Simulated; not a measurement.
# GaB5: one candidate of a structure search, part 2 of 2

Where does this trial cell of GaB5 go when cell and atoms are let free?

DFT PBE, scalar-relativistic, plane waves, PAW.

**4. Final relaxation**

The end of the coarse run is made exact in the group found at a tolerance of 0.06 Å and reduced to its primitive cell.

File input.yaml:

```yaml
crystal:
  lattice:
    - [0.0, 3.5844284619, 3.5844284619]
    - [3.5844284619, 0.0, 3.5844284619]
    - [3.5844284619, 3.5844284619, 0.0]
  atoms:
    - { symbol: Ga, position: [0.75, 0.75, 0.75] }
    - { symbol: B, position: [0.5842531858, 0.2472404425, 0.5842531858] }
    - { symbol: B, position: [0.5842531858, 0.5842531858, 0.5842531858] }
    - { symbol: B, position: [0.2472404425, 0.5842531858, 0.5842531858] }
    - { symbol: B, position: [0.5842531858, 0.5842531858, 0.2472404425] }
    - { symbol: B, position: [0.25, 0.25, 0.25] }
basis:
  ecutwfc: 420
kpoints:
  mp_grid: { grid: [10, 10, 10] }
hamiltonian:
  xc: pbe
scf:
  occupations: { method: gaussian, width: 0.1 }
output:
  forces: true
  stress: true
  eigenvalues: true
  write_density: true
  write_potential: true
  elf: true
  volumetric_format: npy
relax:
  adjacent_minimum: "off"
  f_tol: 0.01
  max_steps: 80
  cell: { stress_tol: 0.05 }
```

On the command line:

```console
dft run input.yaml --threads 1 --pin off --max-ram 2048MiB --backend cpu --events-out ev --progress --plain --runs-dir out
```

What it wrote:

```text
Warning: RAYON_NUM_THREADS=1 ignored (pool sized by the plan → 1); use --threads N
Engine: dft, aarch64-unknown-linux-gnu
Pseudopotentials: kind: paw
Pseudopotential: Ga, paw, valence charge 13, recommended cutoff 420 eV (normal), Ga.paw
Pseudopotential: B, paw, valence charge 3, recommended cutoff 420 eV (normal), B.paw
Functional definition: PBE
  parameter kappa = 0.804
  parameter beta = 0.06672455060314922
  exchange = pbe_x(kappa = kappa, mu = beta*pi^2/3)
  correlation = pbe_c(beta = beta)
Crystal: 6 atoms, lattice volume = 92.106 Å³
Basis set: ecut = 420 eV, 1807 PW (Γ), exchange–correlation on 72×72×72 points (8 copies of the dense FFT grid, shifted against one another)
Bands: 20, of which v1, the nominal top of the filled ones, is band 14 counted from 1 (13 counted from 0)
Symmetry: 24 space group operations
Space group: F-43m (ITA 216), of the structure as read, at distance tolerance 4.5e-5 Å
k-points: 47 of 1000 (time reversal used)
Non-local potential: Ga, projectors of the file, l = 0: 2, l = 1: 2, l = 2: 3, l = 3: 1
Non-local potential: B, projectors of the file, l = 0: 2, l = 1: 2, l = 2: 1
PAW form: soft (Blöchl's): semilocal exchange-correlation on the pseudo side does not see the compensation charge
PAW one-centre angular grid: Ga, 590 points (default); XC on 64 Gauss nodes
PAW one-centre angular grid: B, 110 points (default); XC on 64 Gauss nodes
Initial density: superposition of atomic densities (neutral atoms: chi_scale 0, normalization atom), corrected by the library's trained network
Initial wavefunctions: pseudopotential atomic-orbital guess
Functional: x = pbe(κ = 0.804, μ = 0.2195149727645171), c = pbe(β = 0.06672455060314922)
SCF iter   1: F=—  HF=-4552.278229 eV  |F-HF|=—  |Δ(HF+E_count)|=         —  Δρ=7.71e-3  dr2=1.04e-1  ethr=1.77e-3  ⟨swp⟩=5.1  Hψ=4641  notcnv=0
preconditioner: auto → LDOS  [metal: Δε(μ)=0.090 eV  Ē_g=10.336 eV  σ=0.100 eV  W_gap=0.42  n_scr=14 (ndim 8)  ℏωp=20.5 eV  f_vac=0.079  D(μ)=1.68/eV (n_scr^D=14)  β→1.0]
SCF iter   2: F=—  HF=-4552.271245 eV  |F-HF|=—  |Δ(HF+E_count)|=   6.98e-3  Δρ=2.50e-3  dr2=4.75e-3  ethr=3.72e-4  ⟨swp⟩=2.9  Hψ=2163  notcnv=0  defer=45
SCF iter   3: F=—  HF=-4552.272516 eV  |F-HF|=—  |Δ(HF+E_count)|=   1.27e-3  Δρ=2.18e-3  dr2=3.04e-3  ethr=1.70e-5  ⟨swp⟩=2.0  Hψ=1593  notcnv=0  defer=45
SCF iter   4: F=—  HF=-4552.270171 eV  |F-HF|=—  |Δ(HF+E_count)|=   2.34e-3  Δρ=4.79e-4  dr2=2.17e-4  ethr=1.09e-5  ⟨swp⟩=2.0  Hψ=1551  notcnv=0  defer=45
SCF iter   5: F=—  HF=-4552.270066 eV  |F-HF|=—  |Δ(HF+E_count)|=   1.05e-4  Δρ=4.76e-5  dr2=2.17e-6  ethr=7.74e-7  ⟨swp⟩=2.0  Hψ=1528  notcnv=0  defer=45
SCF iter   6: F=—  HF=-4552.270073 eV  |F-HF|=—  |Δ(HF+E_count)|=   7.37e-6  Δρ=1.22e-5  dr2=1.00e-7  ethr=7.76e-9  ⟨swp⟩=2.0  Hψ=1327  notcnv=0  defer=45
SCF iter   7: F=-4552.270073 eV  HF=-4552.270073 eV  |F-HF|=5.35e-9  |Δ(HF+E_count)|=   1.96e-7  Δρ=2.53e-6  dr2=3.65e-9  ethr=3.57e-10  ⟨swp⟩=13.2  Hψ=6953  notcnv=0
SCF 1 converged in 7 iterations: F = -4552.270073 eV  dr2 = 3.65e-9
relax step   1: F+E_penalty+E_count = -4552.27007344 eV  Δ(F+E_penalty+E_count) = +0.000e0 eV  max|allowed force component| = 1.171e-2 eV/Å  Δτ_max = 0.0000 Å  P = +0.077 GPa  Ω = 92.106 Å³  (7 SCF iters, dr2 threshold 1.00e-7 eV, accepted)
Crystal: 6 atoms, lattice volume = 92.187 Å³
Initial density: handed on by an earlier stage of this run
Initial wavefunctions: those handed on with the density
iter 1 solved again at ethr=3.03e-8 eV; its pass at ethr=3.10e-3 eV (dr2=8.50e-6 eV) is discarded
SCF iter   1: F=—  HF=-4552.270049 eV  |F-HF|=—  |Δ(HF+E_count)|=         —  Δρ=8.13e-5  dr2=8.51e-6  ethr=3.03e-8  ⟨swp⟩=2.3  Hψ=5407  notcnv=0
preconditioner: auto → LDOS  [metal: Δε(μ)=0.059 eV  Ē_g=10.311 eV  σ=0.100 eV  W_gap=0.30  n_scr=14 (ndim 8)  ℏωp=20.5 eV  f_vac=0.069  D(μ)=1.38/eV (n_scr^D=8)  β→1.0]
SCF iter   2: F=—  HF=-4552.270053 eV  |F-HF|=—  |Δ(HF+E_count)|=   4.50e-6  Δρ=3.50e-5  dr2=9.48e-7  ethr=3.03e-8  ⟨swp⟩=2.1  Hψ=1567  notcnv=0
SCF iter   3: F=—  HF=-4552.270053 eV  |F-HF|=—  |Δ(HF+E_count)|=   1.94e-7  Δρ=1.93e-5  dr2=2.07e-7  ethr=3.39e-9  ⟨swp⟩=2.4  Hψ=1576  notcnv=0
SCF iter   4: F=-4552.270053 eV  HF=-4552.270053 eV  |F-HF|=2.73e-12  |Δ(HF+E_count)|=   1.79e-7  Δρ=2.57e-6  dr2=9.85e-9  ethr=5.23e-11  ⟨swp⟩=6.1  Hψ=5833  notcnv=0
SCF 2 converged in 4 iterations: F = -4552.270053 eV  dr2 = 9.85e-9
relax step   2: F+E_penalty+E_count = -4552.27005298 eV  Δ(F+E_penalty+E_count) = +2.046e-5 eV  max|allowed force component| = 5.364e-3 eV/Å  Δτ_max = 0.0004 Å  P = +0.028 GPa  Ω = 92.187 Å³  energy of the carried Pulay correction = -6.797e-5 eV  (4 SCF iters, dr2 threshold 1.46e-8 eV, accepted)
Initial wavefunctions: pseudopotential atomic-orbital guess (no wavefunctions were taken with the density)
iter 1 solved again at ethr=2.40e-7 eV; its pass at ethr=3.10e-3 eV (dr2=6.73e-5 eV) is discarded
SCF iter   1: F=—  HF=-4552.270123 eV  |F-HF|=—  |Δ(HF+E_count)|=         —  Δρ=3.19e-6  dr2=1.10e-8  ethr=2.40e-7  ⟨swp⟩=2.8  Hψ=6819  notcnv=0
eigensolver tolerance schedule: the retry pair's looser diagonalisation over-reported the residual by 6098.51 of it (diagonalisation noise at 0.90 of the residual, at the tolerance the schedule requests for it); recorded, not acted on — ethr = c·dr2/N_el stays at c = 1.0e-1
preconditioner: auto → LDOS  [metal: Δε(μ)=0.058 eV  Ē_g=10.312 eV  σ=0.100 eV  W_gap=0.30  n_scr=14 (ndim 8)  ℏωp=20.5 eV  f_vac=0.069  D(μ)=1.37/eV (n_scr^D=8)  β→1.0]
SCF iter   2: F=—  HF=-4552.270130 eV  |F-HF|=—  |Δ(HF+E_count)|=   7.39e-6  Δρ=1.46e-6  dr2=1.59e-9  ethr=3.94e-11  ⟨swp⟩=2.9  Hψ=2138  notcnv=0
SCF iter   3: F=—  HF=-4552.270130 eV  |F-HF|=—  |Δ(HF+E_count)|=  6.80e-10  Δρ=1.30e-6  dr2=1.24e-9  ethr=5.67e-12  ⟨swp⟩=2.0  Hψ=1602  notcnv=0
SCF iter   4: F=-4552.270130 eV  HF=-4552.270130 eV  |F-HF|=4.64e-11  |Δ(HF+E_count)|=  8.93e-10  Δρ=2.03e-7  dr2=4.22e-11  ethr=1.00e-12  ⟨swp⟩=6.3  Hψ=5676  notcnv=0
SCF 3 converged in 4 iterations: F = -4552.270130 eV  dr2 = 4.22e-11
relax step   3: F+E_penalty+E_count = -4552.27013048 eV  Δ(F+E_penalty+E_count) = -7.750e-5 eV  max|allowed force component| = 5.398e-3 eV/Å  Δτ_max = 0.0000 Å  P = +0.028 GPa  Ω = 92.187 Å³  stress off target by 2.85e-2 GPa  SCF on the basis re-selected at this cell (its energy is not comparable with the rows above)  (4 SCF iters)
basis re-selected at this cell: Δ(F+E_penalty+E_count) = -7.750e-5 eV, ΔP = +0.001 GPa vs the last step (what re-selecting the basis moved, of the pressure what is left beyond the Pulay correction that the steps carried, after the strain that the cell walked since its last selection, with what the two solves' SCF thresholds leave and, on support functions, any second-order correction that the steps lacked; it is no measure of the basis error at this ecutwfc). This SCF's stress stands 2.85e-2 GPa from its target on what of the cell is left free (relax.cell.stress_tol is 5.00e-2 GPa) and its largest allowed force component is 5.40e-3 eV/Å (relax.f_tol is 1.00e-2 eV/Å): within both
SCF converged after 4 iterations
Free energy (F): -4552.270130 eV
Harris-Foulkes:  -4552.270130 eV  (|F-HF|=4.64e-11)
Internal energy: -4552.263257 eV  (E = F + TS)
E sigma→0 (E₀):  -4552.266694 eV
Entropy (-TS):   -0.006873 eV (-1.146 meV/atom)
Fermi energy:    3.611570 eV
--- Per-component energies (eV) ---
  E_band       = -120.161659
  E_kinetic    = 326.947998
  E_local      = -2777.495679  (includes V_loc(G=0)·N_el)
  E_nonlocal   = 490.374516
  E_hartree    = 1246.006381
  E_xc         = -219.274304
  E_vxc        = -234.585408  (∫ρ·V_xc dr)
  E_paw        = -2377.447307  (= ΣΔE_a)
  E_vpaw       = -417.415524  (= ΣTr[D̂ρ^β])
  E_aug_tail   = -0.000145  (compensation charges beyond the density's cutoff)
  E_ewald      = -1241.374717
  E_smearing   = -0.006873  (= −TS)
  E_closure    = -0.000000  (closes the sum)
  Σ components = -4552.270130   (vs F -4552.270130, Δ=0.00e0)
--- Forces (eV/Å), atoms counted from 1 ---
  atom   1  Ga     0.00000000     0.00000000     0.00000000
  atom   2  B      0.00539813    -0.00539813     0.00539813
  atom   3  B     -0.00539813    -0.00539813    -0.00539813
  atom   4  B     -0.00539813     0.00539813     0.00539813
  atom   5  B      0.00539813     0.00539813    -0.00539813
  atom   6  B      0.00000000     0.00000000     0.00000000
  max |Σ_I F_I| component: 3.37e-16 eV/Å
--- Stress (GPa, compression-positive) ---
        0.028465      -0.000000      -0.000000
       -0.000000       0.028465       0.000000
       -0.000000       0.000000       0.028465
  P = ⅓ Tr σ = 0.0285 GPa (0.285 kbar)
--- Band table (eV; the first three rows and the last of 47) ---
  k-point 0: bands = ["-9.9851", "-9.9851", "-9.9851", "-9.8681", "-9.8681", "-9.3233", "-3.8067", "-0.7570", "-0.7570", "-0.7570", "-0.3973", "1.3859", "1.3859", "1.3859", "4.2281", "4.2281", "5.6043", "5.6043", "5.6043", "10.5995"]
  k-point 1: bands = ["-9.9879", "-9.9846", "-9.9846", "-9.8681", "-9.8681", "-9.2992", "-3.8524", "-0.9937", "-0.8125", "-0.8125", "-0.3796", "1.4781", "1.4781", "1.7668", "4.1263", "4.1263", "5.4944", "5.7552", "5.7552", "10.8099"]
  k-point 2: bands = ["-9.9944", "-9.9833", "-9.9833", "-9.8682", "-9.8682", "-9.2351", "-3.9645", "-1.5766", "-0.9389", "-0.9389", "-0.0623", "1.6796", "1.6796", "2.4166", "4.0040", "4.0040", "5.2820", "6.0111", "6.0111", "10.4021"]
  k-point 46: bands = ["-10.0158", "-9.9773", "-9.9753", "-9.8716", "-9.8660", "-8.9734", "-4.1301", "-3.1048", "-1.9282", "-0.0139", "0.4563", "0.9741", "2.9540", "3.7537", "4.1616", "4.6240", "5.5701", "5.9470", "6.6465", "9.5067"]
--- Relaxed structure (2 steps of the walk, 2 accepted, 1 SCFs on fresh bases) ---
  F+E_penalty+E_count = -4552.27013048 eV   max|allowed force component| = 5.398e-3 eV/Å   (the final SCF, on the basis selected at the relaxed cell)
  cell:  # Å, volume = 92.1875 Å³
    - [8.976612448577778e-35, 3.5854800869007555, 3.5854800869007555]
    - [3.5854800869007555, 5.993033277753368e-34, 3.5854800869007555]
    - [3.5854800869007555, 3.5854800869007555, 1.7324264911845008e-33]
  atoms:
    - { symbol: Ga, position: [0.7500000000000001, 0.7500000000000001, 0.7500000000000001] }
    - { symbol: B, position: [0.5842244291450166, 0.24732671256495042, 0.5842244291450165] }
    - { symbol: B, position: [0.5842244291450166, 0.5842244291450166, 0.5842244291450166] }
    - { symbol: B, position: [0.24732671256495042, 0.5842244291450166, 0.5842244291450165] }
    - { symbol: B, position: [0.5842244291450166, 0.5842244291450166, 0.24732671256495042] }
    - { symbol: B, position: [0.25, 0.25, 0.25] }
```

Run time: 25 s. Hardware: 1 thread of Arm Neoverse V2, shared host; peak memory 0.37 GiB.

The steps of the relaxation:

| step | E - E(step 1) (eV/cell) | largest force component (eV/Å) | pressure (GPa) | volume (Å³) |
| --- | --- | --- | --- | --- |
| 1 | 0.0000 | 0.0117 | 0.08 | 92.11 |
| 2 | 0.0000 | 0.0054 | 0.03 | 92.19 |
| 3 | -0.0001 | 0.0054 | 0.03 | 92.19 |

Step 1 is the start. Step 3 repeats the geometry before it on a plane-wave basis chosen anew for that cell, so its energy need not be comparable with the rows above.

Lengths and angles in the start's conventional setting:

|  | before | after | change |
| --- | --- | --- | --- |
| a (Å) | 7.169 | 7.171 | 0.0 % |
| b (Å) | 7.169 | 7.171 | 0.0 % |
| c (Å) | 7.169 | 7.171 | 0.0 % |
| volume (Å³/atom) | 15.35 | 15.36 | +0.1 % |
| shortest distance (Å) | 1.708 | 1.708 | 0.0 % |
| space group (0.01 Å) | F-43m | F-43m | same |

The run keeps the 24 symmetry operations of the start, so it could not have lowered the symmetry.

Axes a, b and c in the maps are those of this run's conventional cell (a, b, c = 7.171, 7.171, 7.171 Å).

Density in a lattice plane of the grid's cell (edges 7.17 and 7.17 Å, at 0.250 of the third edge), which holds Ga and B.

Ten even steps from ' ' (0.07 e/Å³) to '@' (42.12 e/Å³):
```
                                                
                                                
                                                
                                  ..--..        
                                  ++@@++        
                                  ..--..        
                                                
                                                
                                                
                                                
                                                
                                                
                                                
          ..--..                                
          ++@@++                                
          ..--..                                
                                                
                                                
                                                
                                                
```
Columns run along the first of these edges and rows up along the second, over one cell in 24 and 20 even steps from the bottom left corner. Atoms in the plane (fractional): Ga at (0.25, 0.25), Ga at (0.75, 0.75), B at (0.25, 0.75), B at (0.75, 0.25).

ELF in the same plane.

Ten even steps from ' ' (0.00) to '@' (0.92):
```
::::..................::::==++++++------++++++==
::......==******==......::++****++------++****++
::....++@@@@@@@@@@++....::==**++--::::::--++**==
....--%%@@%%**%%@@%%--....--==--::      ::--==--
....==@@@@==  ==@@@@==....----::..  --  ..::----
....--%%@@%%**%%@@%%--....--==--::      ::--==--
::....++@@@@@@@@@@++....::==**++--::::::--++**==
::......==******==......::++****++------++****++
::::..................::::==++++++------++++++==
::::--::::......::::--::::::--::::......::::--::
::==++++++------++++++==::::..................::
::++****++------++****++::......==******==......
::==**++--::::::--++**==::....++@@@@@@@@@@++....
..--==--::      ::--==--....--%%@@%%**%%@@%%--..
..----::..  --  ..::----....==@@@@==  ==@@@@==..
..--==--::      ::--==--....--%%@@%%**%%@@%%--..
::==**++--::::::--++**==::....++@@@@@@@@@@++....
::++****++------++****++::......==******==......
::==++++++------++++++==::::..................::
::::--::::......::::--::::::--::::......::::--::
```
Columns run along the first of these edges and rows up along the second, over one cell in 24 and 20 even steps from the bottom left corner. Atoms in the plane (fractional): Ga at (0.25, 0.25), Ga at (0.75, 0.75), B at (0.25, 0.75), B at (0.75, 0.25).

Both are smooth fields of the valence electrons: close to the nuclei they are not physical.

Outside the cores ELF peaks at 0.93 in the shell around B, 0.7 Å from B; 0.93 on the B–Ga line, 0.7 Å from B; 0.81 between the atoms, 0.9 Å from B.

**5. The same system, input altered**

File input.yaml:

```yaml
crystal:
  lattice:
    - [0.0, 3.5854800869, 3.5854800869]
    - [3.5854800869, 0.0, 3.5854800869]
    - [3.5854800869, 3.5854800869, 0.0]
  atoms:
    - { symbol: Ga, position: [0.75, 0.75, 0.75] }
    - { symbol: B, position: [0.5842244291, 0.2473267126, 0.5842244291] }
    - { symbol: B, position: [0.5842244291, 0.5842244291, 0.5842244291] }
    - { symbol: B, position: [0.2473267126, 0.5842244291, 0.5842244291] }
    - { symbol: B, position: [0.5842244291, 0.5842244291, 0.2473267126] }
    - { symbol: B, position: [0.25, 0.25, 0.25] }
basis:
  ecutwfc: 420
kpoints:
  mp_grid: { grid: [1, 1, 1] }
hamiltonian:
  xc: pbe
scf:
  occupations: { method: gaussian, width: 0.1 }
  max_iter: 80
output:
  forces: true
  eigenvalues: true
  stress: true
```

On the command line:

```console
dft run input.yaml --threads 1 --pin off --max-ram 2048MiB --backend cpu --events-out ev --progress --plain --runs-dir out
```

What it wrote:

```text
Warning: RAYON_NUM_THREADS=1 ignored (pool sized by the plan → 1); use --threads N
[... 9 set-up lines as earlier in the session ...]
Crystal: 6 atoms, lattice volume = 92.187 Å³
Basis set: ecut = 420 eV, 1807 PW (Γ), exchange–correlation on 72×72×72 points (8 copies of the dense FFT grid, shifted against one another)
Bands: 20, of which v1, the nominal top of the filled ones, is band 14 counted from 1 (13 counted from 0)
[... 2 set-up lines as earlier in the session ...]
k-points: 1
[... 8 set-up lines as earlier in the session ...]
SCF iter   1: F=—  HF=-4554.823565 eV  |F-HF|=—  |Δ(HF+E_count)|=         —  Δρ=1.82e-2  dr2=6.65e-1  ethr=1.77e-3  ⟨swp⟩=6.0  Hψ=100  notcnv=0
preconditioner: auto → none  [insulator: Δε(μ)=2.898 eV  Ē_g=10.372 eV  σ=0.100 eV  W_gap=1.00  n_scr=14 (ndim 8)  ℏωp=20.5 eV  f_vac=0.079  D(μ)=0.00/eV (n_scr^D=0)  ε∞_Penn≈4.9]
SCF iter   2: F=—  HF=-4554.702459 eV  |F-HF|=—  |Δ(HF+E_count)|=   1.21e-1  Δρ=9.92e-3  dr2=1.88e-1  ethr=1.77e-3  ⟨swp⟩=3.0  Hψ=45  notcnv=0  defer=1
SCF iter   3: F=—  HF=-4554.664080 eV  |F-HF|=—  |Δ(HF+E_count)|=   3.84e-2  Δρ=3.89e-3  dr2=1.53e-2  ethr=6.71e-4  ⟨swp⟩=2.0  Hψ=31  notcnv=0  defer=1
automatic band count: iteration 3 solves 19 bands in place of 20: the levels show a gap, and the empty bands left out lie too high to hold charge; the band table lists the bands solved (type scf.n_extra_bands for more)
SCF iter   4: F=—  HF=-4554.668260 eV  |F-HF|=—  |Δ(HF+E_count)|=   4.18e-3  Δρ=1.93e-3  dr2=3.86e-3  ethr=5.46e-5  ⟨swp⟩=2.0  Hψ=31  notcnv=0
automatic band count: iteration 4 solves 18 bands in place of 19: the levels show a gap, and the empty bands left out lie too high to hold charge; the band table lists the bands solved (type scf.n_extra_bands for more)
SCF iter   5: F=—  HF=-4554.668441 eV  |F-HF|=—  |Δ(HF+E_count)|=   1.81e-4  Δρ=4.35e-4  dr2=1.84e-4  ethr=1.38e-5  ⟨swp⟩=2.0  Hψ=31  notcnv=0
SCF iter   6: F=—  HF=-4554.668529 eV  |F-HF|=—  |Δ(HF+E_count)|=   8.74e-5  Δρ=1.25e-4  dr2=1.03e-5  ethr=6.56e-7  ⟨swp⟩=3.0  Hψ=32  notcnv=0
SCF iter   7: F=—  HF=-4554.668560 eV  |F-HF|=—  |Δ(HF+E_count)|=   3.14e-5  Δρ=1.95e-5  dr2=2.56e-7  ethr=3.69e-8  ⟨swp⟩=2.0  Hψ=26  notcnv=0
SCF iter   8: F=-4554.668560 eV  HF=-4554.668560 eV  |F-HF|=1.36e-8  |Δ(HF+E_count)|=   2.51e-7  Δρ=3.28e-6  dr2=1.88e-8  ethr=3.57e-10  ⟨swp⟩=6.0  Hψ=80  notcnv=0
SCF 1 converged in 8 iterations: F = -4554.668560 eV  dr2 = 1.88e-8
SCF converged after 8 iterations
Free energy (F): -4554.668560 eV
Harris-Foulkes:  -4554.668560 eV  (|F-HF|=1.36e-8)
Internal energy: -4554.668560 eV  (E = F + TS)
E sigma→0 (E₀):  -4554.668560 eV
Fermi energy:    2.827525 eV
--- Per-component energies (eV) ---
  E_band       = -119.314841
  E_kinetic    = 318.773853
  E_local      = -2781.937339  (includes V_loc(G=0)·N_el)
  E_nonlocal   = 498.470159
  E_hartree    = 1250.615316
  E_xc         = -220.173820
  E_vxc        = -235.733642  (∫ρ·V_xc dr)
  E_paw        = -2379.041870  (= ΣΔE_a)
  E_vpaw       = -420.118527  (= ΣTr[D̂ρ^β])
  E_aug_tail   = -0.000142  (compensation charges beyond the density's cutoff)
  E_ewald      = -1241.374717
  E_smearing   = -0.000000  (= −TS)
  E_closure    = -0.000000  (closes the sum)
  Σ components = -4554.668560   (vs F -4554.668560, Δ=0.00e0)
--- Forces (eV/Å), atoms counted from 1 ---
  atom   1  Ga     0.00000000    -0.00000000    -0.00000000
  atom   2  B     -1.19461723     1.19461723    -1.19461723
  atom   3  B      1.19461723     1.19461723     1.19461723
  atom   4  B      1.19461723    -1.19461723    -1.19461723
  atom   5  B     -1.19461723    -1.19461723     1.19461723
  atom   6  B      0.00000000    -0.00000000     0.00000000
  max |Σ_I F_I| component: 4.44e-16 eV/Å
--- Stress (GPa, compression-positive) ---
        3.371652       0.000000       0.000000
        0.000000       3.371652      -0.000000
       -0.000000      -0.000000       3.371652
  P = ⅓ Tr σ = 3.3717 GPa (33.717 kbar)
--- Band table (eV) ---
  k-point 0: bands = ["-9.7688", "-9.6042", "-9.6042", "-9.6042", "-9.4895", "-9.4895", "-3.7515", "-0.9359", "-0.9359", "-0.9359", "-0.1005", "1.5208", "1.5208", "1.5208", "4.1327", "4.1327", "5.8349", "5.8349"]
```

It took 0.53 s on 1 thread of Arm Neoverse V2, shared host; peak memory 0.28 GiB.

**6. A look at that input**

The program finished normally. It gives a largest force of 2.1 eV/Å, far from the sound run.

In the input, kpoints.mp_grid.grid is [1, 1, 1]. The zone is sampled at a single point, which suits only large cells or molecules.

To undo it: set kpoints.mp_grid.grid to [10, 10, 10].

| run | ending | energy change | pressure (GPa) | gap (eV) | force (eV/Å) | cycles | time |
| --- | --- | --- | --- | --- | --- | --- | --- |
| step 4 | converged | 0 | 0.0 | 0.00 | 0.01 | - | 25 s |
| altered | converged | -399.7 meV/atom | 3.4 | 2.61 | 2.07 | 8 | 0.53 s |

Changing the k-point mesh moves the energy by -399.7 meV/atom, and the pressure goes from 0.0 to 3.4 GPa, a gap of 2.61 eV opens on the mesh and the largest force goes from 0.01 to 2.07 eV/Å. Sampling errors of the energy have no fixed sign. A gap read on a mesh depends on which points the mesh holds, and a coarse mesh shifts the density too.

**7. Results**

What follows sums up all 2 parts. Changes of volume or cell count from the first structure of part 1.

```
                              quantity                                                                      value
symmetry at the end (tolerance 0.05 Å)                                                space group F-43m (No. 216)
                     conventional cell  a = 7.171 Å, b = 7.171 Å, c = 7.171 Å, α = 90.00°, β = 90.00°, γ = 90.00°
                                volume                                                              15.36 Å³/atom
              energy over the elements                                                              +1.72 eV/atom
                       gap on the mesh                                                               none (metal)
```

What this shows: The space group F-43m (No. 216) is kept, and the volume per atom grows by 65.3 % from the first guess. With a positive formation energy it can't be a ground state. No finished test with a distortion of lower symmetry is shown, so the end may be a saddle point. Where forces pass 15 eV/Å atoms stand far too close, the PAW spheres overlap strongly and those numbers are rough.
